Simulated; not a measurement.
# H started in the widest void in zincblende GaP, 65 atoms, charge −1, part 2 of 2

PAW.

## 4. Elastic band between the two sites

in.yaml

```yaml
crystal:
  lattice:
    - [10.876976, 0.000000, 0.000000]
    - [0.000000, 10.876976, 0.000000]
    - [0.000000, 0.000000, 10.876976]
  atoms:
    - { symbol: Ga, position: [0.000769, 0.001055, 0.000770] }
    - { symbol: Ga, position: [0.999169, 0.999499, 0.501286] }
    - { symbol: Ga, position: [0.999162, 0.501651, 0.999184] }
    - { symbol: Ga, position: [0.999797, 0.501145, 0.500858] }
    - { symbol: Ga, position: [0.501255, 0.999510, 0.999184] }
    - { symbol: Ga, position: [0.500766, 0.000043, 0.500785] }
    - { symbol: Ga, position: [0.500816, 0.501109, 0.999816] }
    - { symbol: Ga, position: [0.474788, 0.475084, 0.474795] }
    - { symbol: Ga, position: [0.251465, 0.251718, 0.001144] }
    - { symbol: Ga, position: [0.252876, 0.253213, 0.500369] }
    - { symbol: Ga, position: [0.249741, 0.750989, 0.000937] }
    - { symbol: Ga, position: [0.249518, 0.754492, 0.501088] }
    - { symbol: Ga, position: [0.750626, 0.250028, 0.000999] }
    - { symbol: Ga, position: [0.754209, 0.249860, 0.501115] }
    - { symbol: Ga, position: [0.750139, 0.750491, 0.999329] }
    - { symbol: Ga, position: [0.745133, 0.745384, 0.503155] }
    - { symbol: Ga, position: [0.251525, 0.001353, 0.251551] }
    - { symbol: Ga, position: [0.249826, 0.001265, 0.750634] }
    - { symbol: Ga, position: [0.252896, 0.500618, 0.252888] }
    - { symbol: Ga, position: [0.249538, 0.501358, 0.754270] }
    - { symbol: Ga, position: [0.750625, 0.001239, 0.249838] }
    - { symbol: Ga, position: [0.750136, 0.999608, 0.750154] }
    - { symbol: Ga, position: [0.754245, 0.501393, 0.249530] }
    - { symbol: Ga, position: [0.745121, 0.503414, 0.745158] }
    - { symbol: Ga, position: [0.001136, 0.251723, 0.251434] }
    - { symbol: Ga, position: [0.000975, 0.250027, 0.750677] }
    - { symbol: Ga, position: [0.000959, 0.750980, 0.249727] }
    - { symbol: Ga, position: [0.999307, 0.750486, 0.750181] }
    - { symbol: Ga, position: [0.500365, 0.253201, 0.252943] }
    - { symbol: Ga, position: [0.501115, 0.249849, 0.754208] }
    - { symbol: Ga, position: [0.501055, 0.754477, 0.249538] }
    - { symbol: Ga, position: [0.503159, 0.745395, 0.745133] }
    - { symbol: P, position: [0.125984, 0.126204, 0.126001] }
    - { symbol: P, position: [0.124820, 0.125097, 0.624789] }
    - { symbol: P, position: [0.124811, 0.625140, 0.124798] }
    - { symbol: P, position: [0.126021, 0.625971, 0.625726] }
    - { symbol: P, position: [0.624765, 0.125083, 0.124867] }
    - { symbol: P, position: [0.625647, 0.126316, 0.625637] }
    - { symbol: P, position: [0.625670, 0.625979, 0.126029] }
    - { symbol: P, position: [0.613624, 0.613876, 0.613627] }
    - { symbol: P, position: [0.376404, 0.376774, 0.124890] }
    - { symbol: P, position: [0.371867, 0.372178, 0.634897] }
    - { symbol: P, position: [0.375267, 0.876989, 0.124288] }
    - { symbol: P, position: [0.376074, 0.876074, 0.626927] }
    - { symbol: P, position: [0.876712, 0.375521, 0.124294] }
    - { symbol: P, position: [0.875872, 0.376340, 0.626941] }
    - { symbol: P, position: [0.875137, 0.875508, 0.124803] }
    - { symbol: P, position: [0.872912, 0.873224, 0.624200] }
    - { symbol: P, position: [0.376422, 0.125145, 0.376473] }
    - { symbol: P, position: [0.375273, 0.124632, 0.876699] }
    - { symbol: P, position: [0.371764, 0.635104, 0.371831] }
    - { symbol: P, position: [0.376047, 0.627238, 0.875866] }
    - { symbol: P, position: [0.876700, 0.124631, 0.375282] }
    - { symbol: P, position: [0.875139, 0.125076, 0.875187] }
    - { symbol: P, position: [0.875883, 0.627251, 0.376019] }
    - { symbol: P, position: [0.872894, 0.624552, 0.872915] }
    - { symbol: P, position: [0.124853, 0.376795, 0.376435] }
    - { symbol: P, position: [0.124266, 0.375530, 0.876757] }
    - { symbol: P, position: [0.124249, 0.876981, 0.375278] }
    - { symbol: P, position: [0.124793, 0.875512, 0.875128] }
    - { symbol: P, position: [0.634917, 0.372206, 0.371900] }
    - { symbol: P, position: [0.626918, 0.376335, 0.875877] }
    - { symbol: P, position: [0.626892, 0.876071, 0.376098] }
    - { symbol: P, position: [0.624173, 0.873238, 0.872941] }
    - { symbol: H, position: [0.382574, 0.382769, 0.382548] }
  symmetry: { detect: false }
kpoints:
  mp_grid: { grid: [1, 1, 1], shift: [0.25, 0.25, 0.25] }
hamiltonian:
  xc: pbesol
total_charge: -1
scf:
  occupations: { method: fermi_dirac, width: 0.01 }
neb:
  images: 5
  f_tol: 0.06
  max_iterations: 90
  relax_end_points: true
  final_atoms:
    - { symbol: Ga, position: [0.000769, 0.001055, 0.000770] }
    - { symbol: Ga, position: [0.999169, 0.999499, 0.501286] }
    - { symbol: Ga, position: [0.999162, 0.501651, 0.999184] }
    - { symbol: Ga, position: [0.999797, 0.501145, 0.500858] }
    - { symbol: Ga, position: [0.501255, 0.999510, 0.999184] }
    - { symbol: Ga, position: [0.500766, 0.000043, 0.500785] }
    - { symbol: Ga, position: [0.500816, 0.501109, 0.999816] }
    - { symbol: Ga, position: [0.474788, 0.475084, 0.474795] }
    - { symbol: Ga, position: [0.251465, 0.251718, 0.001144] }
    - { symbol: Ga, position: [0.252876, 0.253213, 0.500369] }
    - { symbol: Ga, position: [0.249741, 0.750989, 0.000937] }
    - { symbol: Ga, position: [0.249518, 0.754492, 0.501088] }
    - { symbol: Ga, position: [0.750626, 0.250028, 0.000999] }
    - { symbol: Ga, position: [0.754209, 0.249860, 0.501115] }
    - { symbol: Ga, position: [0.750139, 0.750491, 0.999329] }
    - { symbol: Ga, position: [0.745133, 0.745384, 0.503155] }
    - { symbol: Ga, position: [0.251525, 0.001353, 0.251551] }
    - { symbol: Ga, position: [0.249826, 0.001265, 0.750634] }
    - { symbol: Ga, position: [0.252896, 0.500618, 0.252888] }
    - { symbol: Ga, position: [0.249538, 0.501358, 0.754270] }
    - { symbol: Ga, position: [0.750625, 0.001239, 0.249838] }
    - { symbol: Ga, position: [0.750136, 0.999608, 0.750154] }
    - { symbol: Ga, position: [0.754245, 0.501393, 0.249530] }
    - { symbol: Ga, position: [0.745121, 0.503414, 0.745158] }
    - { symbol: Ga, position: [0.001136, 0.251723, 0.251434] }
    - { symbol: Ga, position: [0.000975, 0.250027, 0.750677] }
    - { symbol: Ga, position: [0.000959, 0.750980, 0.249727] }
    - { symbol: Ga, position: [0.999307, 0.750486, 0.750181] }
    - { symbol: Ga, position: [0.500365, 0.253201, 0.252943] }
    - { symbol: Ga, position: [0.501115, 0.249849, 0.754208] }
    - { symbol: Ga, position: [0.501055, 0.754477, 0.249538] }
    - { symbol: Ga, position: [0.503159, 0.745395, 0.745133] }
    - { symbol: P, position: [0.125984, 0.126204, 0.126001] }
    - { symbol: P, position: [0.124820, 0.125097, 0.624789] }
    - { symbol: P, position: [0.124811, 0.625140, 0.124798] }
    - { symbol: P, position: [0.126021, 0.625971, 0.625726] }
    - { symbol: P, position: [0.624765, 0.125083, 0.124867] }
    - { symbol: P, position: [0.625647, 0.126316, 0.625637] }
    - { symbol: P, position: [0.625670, 0.625979, 0.126029] }
    - { symbol: P, position: [0.613624, 0.613876, 0.613627] }
    - { symbol: P, position: [0.376404, 0.376774, 0.124890] }
    - { symbol: P, position: [0.371867, 0.372178, 0.634897] }
    - { symbol: P, position: [0.375267, 0.876989, 0.124288] }
    - { symbol: P, position: [0.376074, 0.876074, 0.626927] }
    - { symbol: P, position: [0.876712, 0.375521, 0.124294] }
    - { symbol: P, position: [0.875872, 0.376340, 0.626941] }
    - { symbol: P, position: [0.875137, 0.875508, 0.124803] }
    - { symbol: P, position: [0.872912, 0.873224, 0.624200] }
    - { symbol: P, position: [0.376422, 0.125145, 0.376473] }
    - { symbol: P, position: [0.375273, 0.124632, 0.876699] }
    - { symbol: P, position: [0.371764, 0.635104, 0.371831] }
    - { symbol: P, position: [0.376047, 0.627238, 0.875866] }
    - { symbol: P, position: [0.876700, 0.124631, 0.375282] }
    - { symbol: P, position: [0.875139, 0.125076, 0.875187] }
    - { symbol: P, position: [0.875883, 0.627251, 0.376019] }
    - { symbol: P, position: [0.872894, 0.624552, 0.872915] }
    - { symbol: P, position: [0.124853, 0.376795, 0.376435] }
    - { symbol: P, position: [0.124266, 0.375530, 0.876757] }
    - { symbol: P, position: [0.124249, 0.876981, 0.375278] }
    - { symbol: P, position: [0.124793, 0.875512, 0.875128] }
    - { symbol: P, position: [0.634917, 0.372206, 0.371900] }
    - { symbol: P, position: [0.626918, 0.376335, 0.875877] }
    - { symbol: P, position: [0.626892, 0.876071, 0.376098] }
    - { symbol: P, position: [0.624173, 0.873238, 0.872941] }
    - { symbol: H, position: [0.257574, 0.257769, 0.257548] }
```

Started as:

```console
dft run in.yaml --threads 8 --pin off --max-ram 118750MiB --runs-dir r --events-out ev --progress --plain --backend cuda --devices 0, --max-vram 170GiB
```

Only the run's report was kept, not its log:

```csv
item,value
plane waves,25269
k points,1
bands,354
electrons,578
SCF iterations of the last step,6
free energy (eV),-143495.6114
E at zero smearing (eV),-143495.6114
Fermi energy (eV),8.254
largest force (eV/Å),0.047 on atom 49
```

Run time: 33 s. Hardware: 1 × NVIDIA GB200 with 8 threads of Arm Neoverse-V2, shared host; peak host memory 2.7 GiB.

The converged band, image by image:

```csv
image,path (Å),energy (eV),H65: x,y,z (Å)
0,0.00,0.000,4.160,4.163,4.161
1,0.52,0.078,4.044,4.090,4.044
2,1.04,0.130,3.797,3.840,3.797
3,1.56,0.391,3.515,3.549,3.515
4,2.09,0.543,3.250,3.269,3.250
5,2.53,0.488,3.100,2.976,3.100
6,2.98,0.418,2.993,2.700,2.993
```

At the highest image the nearest atoms to H65 are P41 at 2.23 Å, P57 at 2.23 Å, Ga19 at 2.24 Å, P49 at 2.24 Å, Ga29 at 2.28 Å.

The barrier read from these images is 0.54 eV, at the single k point (¼, ¼, ¼) in a cell of 65 atoms; the order of the top was left open.

## 5. HSE06 on the same atoms

in.yaml

```yaml
crystal:
  lattice:
    - [10.876976, 0.000000, 0.000000]
    - [0.000000, 10.876976, 0.000000]
    - [0.000000, 0.000000, 10.876976]
  atoms:
    - { symbol: Ga, position: [0.000553, 0.000844, 0.000569] }
    - { symbol: Ga, position: [0.001046, 0.001342, 0.501362] }
    - { symbol: Ga, position: [0.001309, 0.501989, 0.001326] }
    - { symbol: Ga, position: [0.993805, 0.497740, 0.497460] }
    - { symbol: Ga, position: [0.501345, 0.001342, 0.001062] }
    - { symbol: Ga, position: [0.496965, 0.994826, 0.496981] }
    - { symbol: Ga, position: [0.497443, 0.497739, 0.993823] }
    - { symbol: Ga, position: [0.500316, 0.500676, 0.500333] }
    - { symbol: Ga, position: [0.251043, 0.251402, 0.000744] }
    - { symbol: Ga, position: [0.250872, 0.251493, 0.497309] }
    - { symbol: Ga, position: [0.250067, 0.750967, 0.000480] }
    - { symbol: Ga, position: [0.248863, 0.748798, 0.500717] }
    - { symbol: Ga, position: [0.750944, 0.250641, 0.000191] }
    - { symbol: Ga, position: [0.748533, 0.249386, 0.500802] }
    - { symbol: Ga, position: [0.749677, 0.750016, 0.000428] }
    - { symbol: Ga, position: [0.750215, 0.750741, 0.499950] }
    - { symbol: Ga, position: [0.251208, 0.001493, 0.251225] }
    - { symbol: Ga, position: [0.250349, 0.000169, 0.750987] }
    - { symbol: Ga, position: [0.252036, 0.495503, 0.252053] }
    - { symbol: Ga, position: [0.249081, 0.501222, 0.748653] }
    - { symbol: Ga, position: [0.750971, 0.000169, 0.250365] }
    - { symbol: Ga, position: [0.749606, 0.000920, 0.749623] }
    - { symbol: Ga, position: [0.748637, 0.501222, 0.249098] }
    - { symbol: Ga, position: [0.750519, 0.500002, 0.750536] }
    - { symbol: Ga, position: [0.000727, 0.251402, 0.251059] }
    - { symbol: Ga, position: [0.000175, 0.250641, 0.750961] }
    - { symbol: Ga, position: [0.000464, 0.750967, 0.250084] }
    - { symbol: Ga, position: [0.000410, 0.750016, 0.749693] }
    - { symbol: Ga, position: [0.497296, 0.251492, 0.250889] }
    - { symbol: Ga, position: [0.500785, 0.249386, 0.748549] }
    - { symbol: Ga, position: [0.500699, 0.748797, 0.248879] }
    - { symbol: Ga, position: [0.499934, 0.750740, 0.750232] }
    - { symbol: P, position: [0.125481, 0.125862, 0.125498] }
    - { symbol: P, position: [0.126169, 0.126296, 0.626481] }
    - { symbol: P, position: [0.126730, 0.626018, 0.126746] }
    - { symbol: P, position: [0.121513, 0.623227, 0.622917] }
    - { symbol: P, position: [0.626465, 0.126295, 0.126185] }
    - { symbol: P, position: [0.622804, 0.121957, 0.622821] }
    - { symbol: P, position: [0.622900, 0.623227, 0.121530] }
    - { symbol: P, position: [0.625472, 0.625501, 0.625488] }
    - { symbol: P, position: [0.376304, 0.376115, 0.124546] }
    - { symbol: P, position: [0.374996, 0.375415, 0.624799] }
    - { symbol: P, position: [0.375593, 0.875840, 0.125438] }
    - { symbol: P, position: [0.374252, 0.873412, 0.625904] }
    - { symbol: P, position: [0.875495, 0.376113, 0.125450] }
    - { symbol: P, position: [0.873057, 0.374487, 0.626246] }
    - { symbol: P, position: [0.875145, 0.875211, 0.125021] }
    - { symbol: P, position: [0.875139, 0.875582, 0.625153] }
    - { symbol: P, position: [0.375951, 0.125806, 0.375968] }
    - { symbol: P, position: [0.375682, 0.125681, 0.875418] }
    - { symbol: P, position: [0.375027, 0.624927, 0.375044] }
    - { symbol: P, position: [0.374195, 0.626694, 0.873053] }
    - { symbol: P, position: [0.875402, 0.125681, 0.375698] }
    - { symbol: P, position: [0.875053, 0.125382, 0.875069] }
    - { symbol: P, position: [0.873036, 0.626695, 0.374212] }
    - { symbol: P, position: [0.875271, 0.625460, 0.875287] }
    - { symbol: P, position: [0.124527, 0.376116, 0.376320] }
    - { symbol: P, position: [0.125434, 0.376113, 0.875512] }
    - { symbol: P, position: [0.125421, 0.875840, 0.375610] }
    - { symbol: P, position: [0.125005, 0.875211, 0.875161] }
    - { symbol: P, position: [0.624784, 0.375415, 0.375014] }
    - { symbol: P, position: [0.626229, 0.374487, 0.873073] }
    - { symbol: P, position: [0.625887, 0.873412, 0.374268] }
    - { symbol: P, position: [0.625137, 0.875582, 0.875156] }
    - { symbol: H, position: [0.298776, 0.300519, 0.298786] }
  symmetry: { detect: false }
kpoints:
  mp_grid: { grid: [1, 1, 1], shift: [0.25, 0.25, 0.25] }
hamiltonian:
  xc: hse06
total_charge: -1
scf:
  occupations: { method: fermi_dirac, width: 0.01 }
output:
  forces: true
  eigenvalues: true
  populations: true
  charged_corrections: { epsilon: 11.1 }
  eigenstates: { kpoints: [[0.25, 0.25, 0.25]], e_range: [-6.0, 6.0], localisation: true }
```

Started as:

```console
dft run in.yaml --threads 8 --pin off --max-ram 118750MiB --runs-dir r --events-out ev --progress --plain --backend cuda --devices 0, --max-vram 170GiB
```

Only the run's report was kept, not its log:

```csv
item,value
plane waves,25269
k points,1
bands,354
electrons,578
SCF iterations,25
outer exchange loops,3
free energy (eV),-145305.0475
E at zero smearing (eV),-145305.0475
Fermi energy (eV),8.486
largest force (eV/Å),0.166 on atom 41
monopole term (eV),0.169
```

It took 24 s on 1 × NVIDIA GB200 with 8 threads of Arm Neoverse-V2, shared host; peak host memory 4.1 GiB.

Spacing of the frontier levels at the single k point (¼, ¼, ¼): 1.64 eV (7.668 to 9.310 eV).

The states next to the gap (eigenstates.tsv), from the top filled level:

```csv
level (eV),spin,filling,atoms sharing it,main element,its share,largest atom
0.00,both,2.00,8.9,P,0.37,H65 (0.30)
1.64,both,0.00,63.1,Ga,0.53,–
1.64,both,0.00,63.0,Ga,0.53,–
1.72,both,0.00,54.2,Ga,0.51,–
1.86,both,0.00,52.9,Ga,0.53,–
2.11,both,0.00,64.1,Ga,0.51,–
2.11,both,0.00,64.0,Ga,0.52,–
```

## 6. Outcome

What follows sums up all 2 parts.

```
                   level         time  top filled to lowest empty (eV)
      PBEsol, relaxation  7.1 s (GPU)                             1.76
                   HSE06   22 s (GPU)                             2.59
HSE06, at the band's top   24 s (GPU)                             1.64
```

```
                   quantity                             value
                 relaxation  9 recorded steps, 0.84 eV gained
              largest shift                      0.50 Å (Ga8)
barrier forwards, backwards                     0.54, 0.13 eV
                       jump                       H by 2.21 Å
            band iterations                                 6
    top less start by HSE06                           0.77 eV
```

The relaxation lowers the energy by 0.84 eV; the largest shift is 0.50 Å (Ga8). The PBEsol barrier is 0.54 eV forwards and 0.13 eV back, about 21 times kT at 300 K, without charge corrections. The cell's size and k points aren't converged for it. The program's check left the order of the top open. On the same two geometries HSE06 gives 0.77 eV. At the same k points, PBEsol gives a spacing 0.84 eV smaller than the 2.59 eV of HSE06. In a defect cell this spacing can involve defect levels, so it need not be the gap.
